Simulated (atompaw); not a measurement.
# A PAW (atompaw) potential for gallium, from input to tests

Task: generate the file, and judge it by its logarithmic derivatives, its ghosts and its cutoff.

Method: atompaw 4.2.0.5, PBEsol, scalar-relativistic.

### Step 1. Starting point

The settings as typed:

* element: gallium (Ga, Z = 31)
* type: PAW
* frozen core: [Ne]
* valence charge: 21
* reference configuration: 3s2 3p6 3d10 4s2 4p1
* partial waves: 3s (bound): rc 0.90 bohr; 4s (bound): rc 1.15 bohr; 3p (bound): rc 0.75 bohr; 4p (bound): rc 1.60 bohr; 3d (bound): rc 1.60 bohr; 3d channel at 0.15 Ry: rc 1.60 bohr; 4f channel at 0.15 Ry: rc 1.60 bohr
* local potential: vpsmatchnc scheme with l = 4 at -0.5 Ry, radius 1.55 bohr
* core correction: smooth core density matched at 0.85 bohr
* augmentation charge: sinc compensation charge, radius 1.15 bohr; PAW radius 1.60 bohr; waves and projectors: custom polynom vanderbiltortho

### Step 2. Generation

The input, Ga.input:

```
Ga 31
GGA-PBESOL scalarrelativistic loggrid 1500 logderivrange -13 5 451
4 4 3 0 0 0
4 1 1
0 0 0
c
c
v
v
c
v
v
v
3
1.60 1.15 1.55 0.85
n
n
y
0.15
n
y
0.15
n
custom polynom vanderbiltortho sinc
4 -0.5 vpsmatchnc
0.90
1.15
0.75
1.60
1.60
1.60
1.60
PWSCFOUT
UPFDX 0.0125d0 UPFXMIN -7.d0 UPFZMESH 31.d0
END
```

Command:

```bash
atompaw < Ga.input > Ga.log
```

Output in the file Ga (summary file):

```text
 Completed calculations for Ga (AE)

 Exchange-correlation type: GGA, Perdew-Burke-Ernzerhof modified (PBEsol)

 Radial integration grid is logarithmic 
 r0 =   2.7104631E-04 h =   8.4024356E-03   n =      1500 rmax =   8.0000000E+01

 Scalar relativistic calculation

 AEatom converged in  46 iterations
   nz     =  31.00
   delta  =       8.514473486521E-16

 All Electron Orbital energies:         
  n  l      occupancy      energy
  1  0      2.0000000E+00 -7.5123933E+02
  2  0      2.0000000E+00 -9.2697301E+01
  3  0      2.0000000E+00 -1.0861441E+01
  4  0      2.0000000E+00 -6.5874828E-01
  2  1      6.0000000E+00 -8.0718419E+01
  3  1      6.0000000E+00 -7.2529938E+00
  4  1      1.0000000E+00 -1.8895888E-01
  3  2      1.0000000E+01 -1.4083835E+00

 Total energy
   Total                    :    -3884.91814825395068

 ---
 Completed calculations for Ga (SC)

 Exchange-correlation type: GGA, Perdew-Burke-Ernzerhof modified (PBEsol)

 Radial integration grid is logarithmic 
 r0 =   2.7104631E-04 h =   8.4024356E-03   n =      1500 rmax =   8.0000000E+01

 Scalar relativistic calculation

 SCatom converged in   4 iterations
   nz     =  31.00
   delta  =       5.277442720739E-17

 Valence Electron Orbital energies:         
  n  l      occupancy      energy
   3  0      2.0000000E+00 -1.0861441E+01
   4  0      2.0000000E+00 -6.5874828E-01
   3  1      6.0000000E+00 -7.2529938E+00
   4  1      1.0000000E+00 -1.8895888E-01
   3  2      1.0000000E+01 -1.4083835E+00

 Total energy
   Total                    :    -3884.91814825923484
   Valence                  :     -615.15402917534504

 PAW parameters: 
       lmax =            3
         rc =    1.6075783222921074     
        irc =         1035
   rc_shape =    1.1583175112269248     
    rc_vloc =    1.5544369556532218     
    rc_core =   0.85589993657634578     
   Vloc: VPS match (norm-conservation) with l= 4;e=  -5.0000E-01
   Projector type: polynomial pseudization + Vanderbilt ortho.
   Sinc^2 compensation charge shape zeroed at   1.1583E+00

 Number of basis functions     7
 No.   n  nodes  l      Energy         Cp coeff         Occ
  1    3    2    0   -0.1086144E+02  0.3493670E+01  0.2000000E+01
  2    4    3    0   -0.6587483E+00  0.1772710E+02  0.2000000E+01
  3    3    1    1   -0.7252994E+01 -0.2114662E+00  0.6000000E+01
  4    4    2    1   -0.1889589E+00  0.1055296E+02  0.1000000E+01
  5    3    0    2   -0.1408383E+01 -0.4481168E+01  0.1000000E+02
  6  999    1    2    0.1500000E+00 -0.7975044E+01  0.0000000E+00
  7  999    0    3    0.1500000E+00 -0.1364763E+03  0.0000000E+00

 Eigenvalues of overlap operator (in the basis of projectors):
    1        1.41934971E-01
    2        5.36899865E-01
    3        4.81575763E+00
    4        5.60956724E+01
    5        1.03441797E+03
    6        1.13272663E+03
    7        5.22950720E+03

 Orbital leakage outside PAW augmentation regions
   orb  is_core?  %out_of_sphere
   1 0    T           0.00
   2 0    T           0.00
   3 0    F           0.26
   4 0    F          79.24
   2 1    T           0.00
   3 1    F           0.68
   4 1    F          92.95
   3 2    F           6.06

 Summary of PAW energies
   Total valence energy     :   -615.15403287129141
   Smooth energy            :    111.25364105700120
   One center               :   -726.40767392829264
   Smooth kinetic           :    117.98030111470501
   Vloc energy              :    -16.43968498708478
   Smooth exch-corr         :    -24.85900925130486
   One-center xc            :   -123.06774033633687
```

Wall time 10 s (1 thread of AMD EPYC 7R43, shared host).

Partial waves on a coarse radial grid (AE all-electron, PS pseudo):

```csv
r (bohr),4s AE,4s PS
0.062,-0.0027,-0.0724
0.123,0.1774,-0.1396
0.185,0.1617,-0.2000
0.246,0.0329,-0.2481
0.308,-0.1164,-0.2828
0.369,-0.2312,-0.3010
0.431,-0.2979,-0.3022
0.492,-0.3155,-0.2861
0.554,-0.2937,-0.2530
0.615,-0.2438,-0.2056
0.677,-0.1740,-0.1446
0.738,-0.0945,-0.0751
0.800,-0.0087,0.0022
0.862,0.0774,0.0825
0.923,0.1597,0.1616
0.985,0.2387,0.2392
1.046,0.3107,0.3107
1.108,0.3773,0.3773
1.169,0.4362,0.4362
1.231,0.4891,0.4891
1.292,0.5348,0.5348
1.354,0.5746,0.5746
1.415,0.6081,0.6081
1.477,0.6365,0.6365
1.538,0.6593,0.6593
1.600,0.6778,0.6778
```

### Step 3. Scattering by logarithmic derivatives

Taken from the files of the generation run. The phase is arctan(r·u′/u) with u = r·R, unwrapped, with energies in Ry. A pole is an energy at which the radial function vanishes at the test radius. The pseudo phase is shifted by a multiple of π to meet the all-electron one at the reference energy. Levels narrower than the energy grid can be missing from the poles. The last column is the largest difference on the grid between −1 and +1 Ry.

```tsv
channel	radius (bohr)	reference (Ry)	poles AE	poles PS	window around the reference with phases within 0.05 rad (Ry)	largest difference near zero (rad)
s	1.61	-0.66	-10.77	-10.77	the whole range	0.001
p	1.61	-0.19	-7.08	-7.08	the whole range	0.003
d	1.61	-1.41	-0.93	-0.93	below 4.0	0.000
f	1.61	0.15	none	3.82	below 3.8	0.000
```

Phases (rad) along the scan:

```
E (Ry)    p AE    p PS   f AE    f PS
-13.00   1.383   1.383  1.415   1.416
-12.04   1.374   1.373  1.411   1.412
-11.08   1.361   1.361  1.405   1.406
-10.12   1.345   1.344  1.399   1.401
 -9.16   1.320   1.319  1.393   1.394
 -8.20   1.256   1.254  1.386   1.387
 -7.24  -1.357  -1.357  1.378   1.379
 -6.28  -1.755  -1.756  1.368   1.369
 -5.32  -1.808  -1.809  1.358   1.359
 -4.36  -1.847  -1.848  1.345   1.346
 -3.40  -1.890  -1.891  1.330   1.331
 -2.44  -1.945  -1.946  1.312   1.313
 -1.48  -2.026  -2.026  1.290   1.290
 -0.52  -2.158  -2.158  1.261   1.261
  0.44  -2.409  -2.410  1.223   1.223
  1.40  -2.942  -2.952  1.170   1.170
  2.36  -3.704  -3.730  1.088   1.091
  3.32  -4.172  -4.200  0.951   0.962
  4.28  -4.394  -4.421  0.682  -2.400
```

### Step 4. Cutoff and ghost test in a Bessel basis

A separate test, outside the generator: the pseudo-atom's Hamiltonian at the reference potential is diagonalised in spherical Bessel functions j_l(qr) that vanish at 20 bohr, with q² up to the cutoff.

All-electron valence levels (Ry): 3s -10.8614, 4s -0.6587, 3p -7.2530, 4p -0.1890, 3d -1.4084. The lowest levels of each channel (Ry) by cutoff; the last column sums, over occupied levels, occupation times the distance from the level at 400 Ry. A positive value at high cutoff is not a bound level.

```
cutoff (Ry)      s #1     s #2     p #1     p #2     d #1    f #1  Σ f·Δε (mRy)
          8   -7.0131  -0.3721  -0.1811   0.0272   0.0498  0.1031       65291.4
         15   -9.2098  -0.5426  -0.1875   0.0266  -0.0591  0.1031       59423.2
         25  -10.4812  -0.6396  -0.1887   0.0265  -1.2979  0.1031       44288.8
         40  -10.8392  -0.6583  -5.4758  -0.1888  -1.4061  0.1031       10731.7
         55  -10.8602  -0.6585  -6.8330  -0.1889  -1.4073  0.1031        2533.5
         70  -10.8605  -0.6586  -7.1413  -0.1890  -1.4082  0.1031         673.9
        100  -10.8613  -0.6587  -7.2483  -0.1890  -1.4083  0.1031          29.1
        120  -10.8614  -0.6587  -7.2517  -0.1890  -1.4084  0.1031           7.8
        140  -10.8614  -0.6587  -7.2518  -0.1890  -1.4084  0.1031           7.3
        200  -10.8614  -0.6587  -7.2528  -0.1890  -1.4084  0.1031           1.4
        230  -10.8614  -0.6587  -7.2529  -0.1890  -1.4084  0.1031           0.3
        300  -10.8614  -0.6587  -7.2530  -0.1890  -1.4084  0.1031           0.2
        400  -10.8614  -0.6587  -7.2530  -0.1890  -1.4084  0.1031           0.0
```

The sum stays within 10 mRy from 120 Ry and within 1 mRy from 230 Ry. The sum leaves out empty levels, which can need more. Ghost test: no level below the all-electron spectrum of its channel (s, p, d, f tested).

### Step 5. Results

```
                                                quantity                                     value
               cutoffs for 10 and 1 mRy, occupied levels                         120 Ry and 230 Ry
                                            bound ghosts                                none found
largest phase difference near zero energy, channels read                                 0.003 rad
         lowest eigenvalue of the overlap (Bessel basis)                                 0.049 (s)
        share of valence orbitals outside the PAW sphere  3s 0 %, 4s 79 %, 3p 1 %, 4p 93 %, 3d 6 %
                                                UPF file                                   written
```

**Reading.** By its cutoff, 120 Ry for the looser tolerance, it is hard. The slowest occupied level is 3p: taken alone it needs 160 Ry to come within 1 mRy, against 60 Ry for 3s. The Bessel-basis test finds no level below the valence levels. Near zero energy the phases of the channels with partial waves agree within 0.003 rad.
